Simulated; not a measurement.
# BaCu3: what a guessed cell relaxes into, part 2 of 2

Aim: relax a trial structure of BaCu3 and see where it ends.

DFT PBE, scalar-relativistic, plane waves, PAW.

### Step 4. Relaxation on the finer mesh

The end of the coarse run is made exact in the group found at a tolerance of 0.06 Å and reduced to its primitive cell.

Contents of input.yaml:

```yaml
crystal:
  lattice:
    - [0.0, 3.5172244738, 3.5172244738]
    - [3.5172244738, 0.0, 3.5172244738]
    - [3.5172244738, 3.5172244738, 0.0]
  atoms:
    - { symbol: Ba, position: [0.0, 0.0, 0.0] }
    - { symbol: Cu, position: [0.25, 0.25, 0.25] }
    - { symbol: Cu, position: [0.5, 0.5, 0.5] }
    - { symbol: Cu, position: [0.75, 0.75, 0.75] }
basis:
  ecutwfc: 420
kpoints:
  mp_grid: { grid: [12, 12, 12] }
hamiltonian:
  xc: pbe
scf:
  occupations: { method: gaussian, width: 0.1 }
output:
  forces: true
  stress: true
  eigenvalues: true
  write_density: true
  write_potential: true
  elf: true
  volumetric_format: npy
relax:
  adjacent_minimum: "off"
  f_tol: 0.01
  max_steps: 80
  cell: { stress_tol: 0.05 }
```

On the command line:

```console
> dft run input.yaml --threads 1 --pin off --max-ram 2048MiB --backend cpu --events-out ev --progress --plain --runs-dir out
```

The program printed (excerpt; [...] marks lines left out):

```text
Warning: RAYON_NUM_THREADS=1 ignored (pool sized by the plan → 1); use --threads N
[...]
Pseudopotentials: kind: paw
Pseudopotential: Ba, paw, valence charge 10, recommended cutoff 420 eV (normal), Ba.paw
Pseudopotential: Cu, paw, valence charge 19, recommended cutoff 420 eV (normal), Cu.paw
Functional definition: PBE
[...]
Crystal: 4 atoms, lattice volume = 87.022 Å³
Basis set: ecut = 420 eV, 1687 PW (Γ), exchange–correlation on 72×72×72 points (8 copies of the dense FFT grid, shifted against one another)
Bands: 41, of which v1, the nominal top of the filled ones, is band 34 counted from 1 (33 counted from 0)
Symmetry: 48 space group operations
Space group: Fm-3m (ITA 225), of the structure as read, at distance tolerance 4.4e-5 Å
k-points: 72 of 1728
[...]
SCF iter   1: F=—  HF=-25823.488396 eV  |F-HF|=—  |Δ(HF+E_count)|=         —  Δρ=1.30e-3  dr2=1.52e-3  ethr=1.77e-3  ⟨swp⟩=9.4  Hψ=14523  notcnv=0  defer=13
[...]
  atom   2  Cu     0.00000000    -0.00000000     0.00000000
  atom   3  Cu     0.00000000     0.00000000     0.00000000
  atom   4  Cu     0.00000000     0.00000000     0.00000000
[...]
--- Stress (GPa, compression-positive) ---
        0.036071      -0.000000      -0.000000
        0.000000       0.036071      -0.000000
       -0.000000       0.000000       0.036071
  P = ⅓ Tr σ = 0.0361 GPa (0.361 kbar)
--- Band table (eV; the first three rows and the last of 72) ---
[...]
--- Relaxed structure (1 steps of the walk, 1 accepted, 1 SCFs on fresh bases) ---
  F+E_penalty+E_count = -25823.48798928 eV   max|allowed force component| = 5.782e-18 eV/Å   (the final SCF, on the basis selected at the relaxed cell)
  cell:  # Å, volume = 87.0222 Å³
    - [0.0, 3.5172244738, 3.5172244738]
    - [3.5172244738, 0.0, 3.5172244738]
    - [3.5172244738, 3.5172244738, 0.0]
  atoms:
    - { symbol: Ba, position: [0.0, 0.0, 0.0] }
    - { symbol: Cu, position: [0.25, 0.25, 0.25] }
    - { symbol: Cu, position: [0.5, 0.5, 0.5] }
    - { symbol: Cu, position: [0.7500000000000001, 0.7500000000000001, 0.7500000000000001] }
```

Wall time 36 s (1 thread of Intel Xeon Platinum 8488C (Sapphire Rapids), shared host); peak memory 0.54 GiB.

Step by step:

```csv
step,energy from step 1 (eV/cell),largest force component (eV/Å),pressure (GPa),volume (Å³)
1,0.0000,0.0000,0.04,87.02
2,0.0000,0.0000,0.04,87.02
```

Step 1 is the start. Step 2 repeats the geometry before it on a plane-wave basis chosen anew for that cell, so its energy need not be comparable with the rows above.

Lengths and angles in the start's conventional setting:

|  | before | after | change |
| --- | --- | --- | --- |
| a (Å) | 7.034 | 7.034 | 0.0 % |
| b (Å) | 7.034 | 7.034 | 0.0 % |
| c (Å) | 7.034 | 7.034 | 0.0 % |
| volume (Å³/atom) | 21.76 | 21.76 | 0.0 % |
| shortest distance (Å) | 3.046 | 3.046 | 0.0 % |
| space group (0.01 Å) | Fm-3m | Fm-3m | same |

The run keeps the 48 symmetry operations of the start, so it could not have lowered the symmetry.

The maps below are laid out on this run's own conventional cell (a, b, c = 7.034, 7.034, 7.034 Å).

Density in a lattice plane of the grid's cell (edges 7.03 and 7.03 Å, at 0.000 of the third edge), which holds Ba and Cu.

Ten even steps from '0' (0.07 e/Å³) to '9' (60.75 e/Å³):
```
000000000001310000000000
000000000000000000000000
000000000000000000000000
000000000000000000000000
000000000000000000000000
000000000000000000000000
000000000000000000000000
000000000000000000000000
310000000000000000000001
950000000000000000000005
310000000000000000000001
000000000000000000000000
000000000000000000000000
000000000000000000000000
000000000000000000000000
000000000000000000000000
000000000000000000000000
000000000000000000000000
000000000001310000000000
000000000005950000000000
```
Columns run along the first of these edges and rows up along the second, over one cell in 24 and 20 even steps from the bottom left corner. Atoms in the plane (fractional): Ba at (0.00, 0.00), Ba at (0.50, 0.50), Cu at (0.00, 0.50), Cu at (0.50, 0.00).

ELF in the same plane.

Values, 12 rows by 12 columns:
```
0.68 0.87 0.39 0.09 0.20 0.18 0.28 0.18 0.20 0.09 0.39 0.87
0.65 0.39 0.09 0.18 0.25 0.20 0.17 0.20 0.25 0.18 0.09 0.39
0.06 0.09 0.18 0.21 0.18 0.09 0.06 0.09 0.18 0.21 0.18 0.09
0.17 0.20 0.25 0.18 0.09 0.39 0.65 0.39 0.09 0.18 0.25 0.20
0.28 0.18 0.20 0.09 0.39 0.87 0.68 0.87 0.39 0.09 0.20 0.18
0.91 0.28 0.17 0.06 0.65 0.68 0.04 0.68 0.65 0.06 0.17 0.28
0.28 0.18 0.20 0.09 0.39 0.87 0.68 0.87 0.39 0.09 0.20 0.18
0.17 0.20 0.25 0.18 0.09 0.39 0.65 0.39 0.09 0.18 0.25 0.20
0.06 0.09 0.18 0.21 0.18 0.09 0.06 0.09 0.18 0.21 0.18 0.09
0.65 0.39 0.09 0.18 0.25 0.20 0.17 0.20 0.25 0.18 0.09 0.39
0.68 0.87 0.39 0.09 0.20 0.18 0.28 0.18 0.20 0.09 0.39 0.87
0.04 0.68 0.65 0.06 0.17 0.28 0.91 0.28 0.17 0.06 0.65 0.68
```
Columns run along the first of these edges and rows up along the second, over one cell in 12 and 12 even steps from the bottom left corner. Atoms in the plane (fractional): Ba at (0.00, 0.00), Ba at (0.50, 0.50), Cu at (0.00, 0.50), Cu at (0.50, 0.00).

Both are smooth fields of the valence electrons: close to the nuclei they are not physical.

### Step 5. Changing settings: occupations.method tetrahedron_uncorrected, lower_state_search standard, width left out

input.yaml: that of step 4 with these lines changed.

```diff
@@ -17,15 +17,7 @@
 scf:
-  occupations: { method: gaussian, width: 0.1 }
+  occupations: { method: tetrahedron_uncorrected }
+  lower_state_search: standard
 output:
   forces: true
+  eigenvalues: true
   stress: true
-  eigenvalues: true
-  write_density: true
-  write_potential: true
-  elf: true
-  volumetric_format: npy
-relax:
-  adjacent_minimum: "off"
-  f_tol: 0.01
-  max_steps: 80
-  cell: { stress_tol: 0.05 }
```

On the command line:

```console
> dft run input.yaml --threads 1 --pin off --max-ram 2048MiB --backend cpu --events-out ev --progress --plain --runs-dir out
```

The program printed (excerpt; [...] marks lines left out):

```text
Warning: RAYON_NUM_THREADS=1 ignored (pool sized by the plan → 1); use --threads N
[...]
[... 4 set-up lines as earlier in the session ...]
[...]
Crystal: 4 atoms, lattice volume = 87.022 Å³
Basis set: ecut = 420 eV, 1687 PW (Γ), exchange–correlation on 72×72×72 points (8 copies of the dense FFT grid, shifted against one another)
Bands: 41, of which v1, the nominal top of the filled ones, is band 34 counted from 1 (33 counted from 0)
[... 2 set-up lines as earlier in the session ...]
k-points: 72 of 1728
[...]
SCF iter   1: F=—  HF=-25823.464398 eV  |F-HF|=—  |Δ(HF+E_count)|=         —  Δρ=1.16e-3  dr2=1.33e-3  ethr=1.77e-3  ⟨swp⟩=7.5  Hψ=14413  notcnv=0
[...]
SCF iter   9: F=-25823.463996 eV  HF=-25823.463996 eV  |F-HF|=2.70e-9  |Δ(HF+E_count)|=   2.66e-8  Δρ=1.71e-6  dr2=5.07e-9  ethr=1.49e-10  ⟨swp⟩=6.8  Hψ=12542  notcnv=0
[...]
SCF converged after 9 iterations
Free energy (F): -25823.463996 eV
[...]
E sigma→0 (E₀):  -25823.463996 eV
Fermi energy:    10.283941 eV
[...]
--- Forces (eV/Å), atoms counted from 1 ---
  atom   1  Ba    -0.00000000     0.00000000    -0.00000000
  atom   2  Cu     0.00000000    -0.00000000    -0.00000000
  atom   3  Cu     0.00000000    -0.00000000    -0.00000000
  atom   4  Cu    -0.00000000    -0.00000000    -0.00000000
[...]
--- Stress (GPa, compression-positive) ---
        0.056349      -0.000000       0.000000
       -0.000000       0.056349       0.000000
        0.000000       0.000000       0.056349
  P = ⅓ Tr σ = 0.0563 GPa (0.563 kbar)
--- Band table (eV; the first three rows and the last of 72) ---
[...]
```

It took 13 s on 1 thread of Intel Xeon Platinum 8488C (Sapphire Rapids), shared host; peak memory 0.54 GiB.

| run | ending | energy change | pressure (GPa) | gap (eV) | force (eV/Å) | cycles | time |
| --- | --- | --- | --- | --- | --- | --- | --- |
| step 4 | converged | 0 | 0.0 | 0.00 | 0.00 | - | 36 s |
| variant | converged | +4.9 meV/atom (σ→0) | 0.1 | 0.00 | 0.00 | 9 | 13 s |

Changing the smearing and search for lower states moves the energy by +4.9 meV/atom (σ→0 values).

### Step 6. Results

This closing draws on all 2 parts. Changes of volume or cell count from the first structure of part 1.

| quantity | value |
| --- | --- |
| symmetry at the end (tolerance 0.05 Å) | space group Fm-3m (No. 225) |
| conventional cell | a = 7.034 Å, b = 7.034 Å, c = 7.034 Å, α = 90.00°, β = 90.00°, γ = 90.00° |
| volume | 21.76 Å³/atom |
| energy over the elements | +0.40 eV/atom |
| gap on the mesh | none (metal) |

What this shows: The space group Fm-3m (No. 225) is kept, and the volume per atom grows by 15.3 % from the first guess. With a positive formation energy it can't be a ground state. No finished test with a distortion of lower symmetry is shown, so the end may be a saddle point.
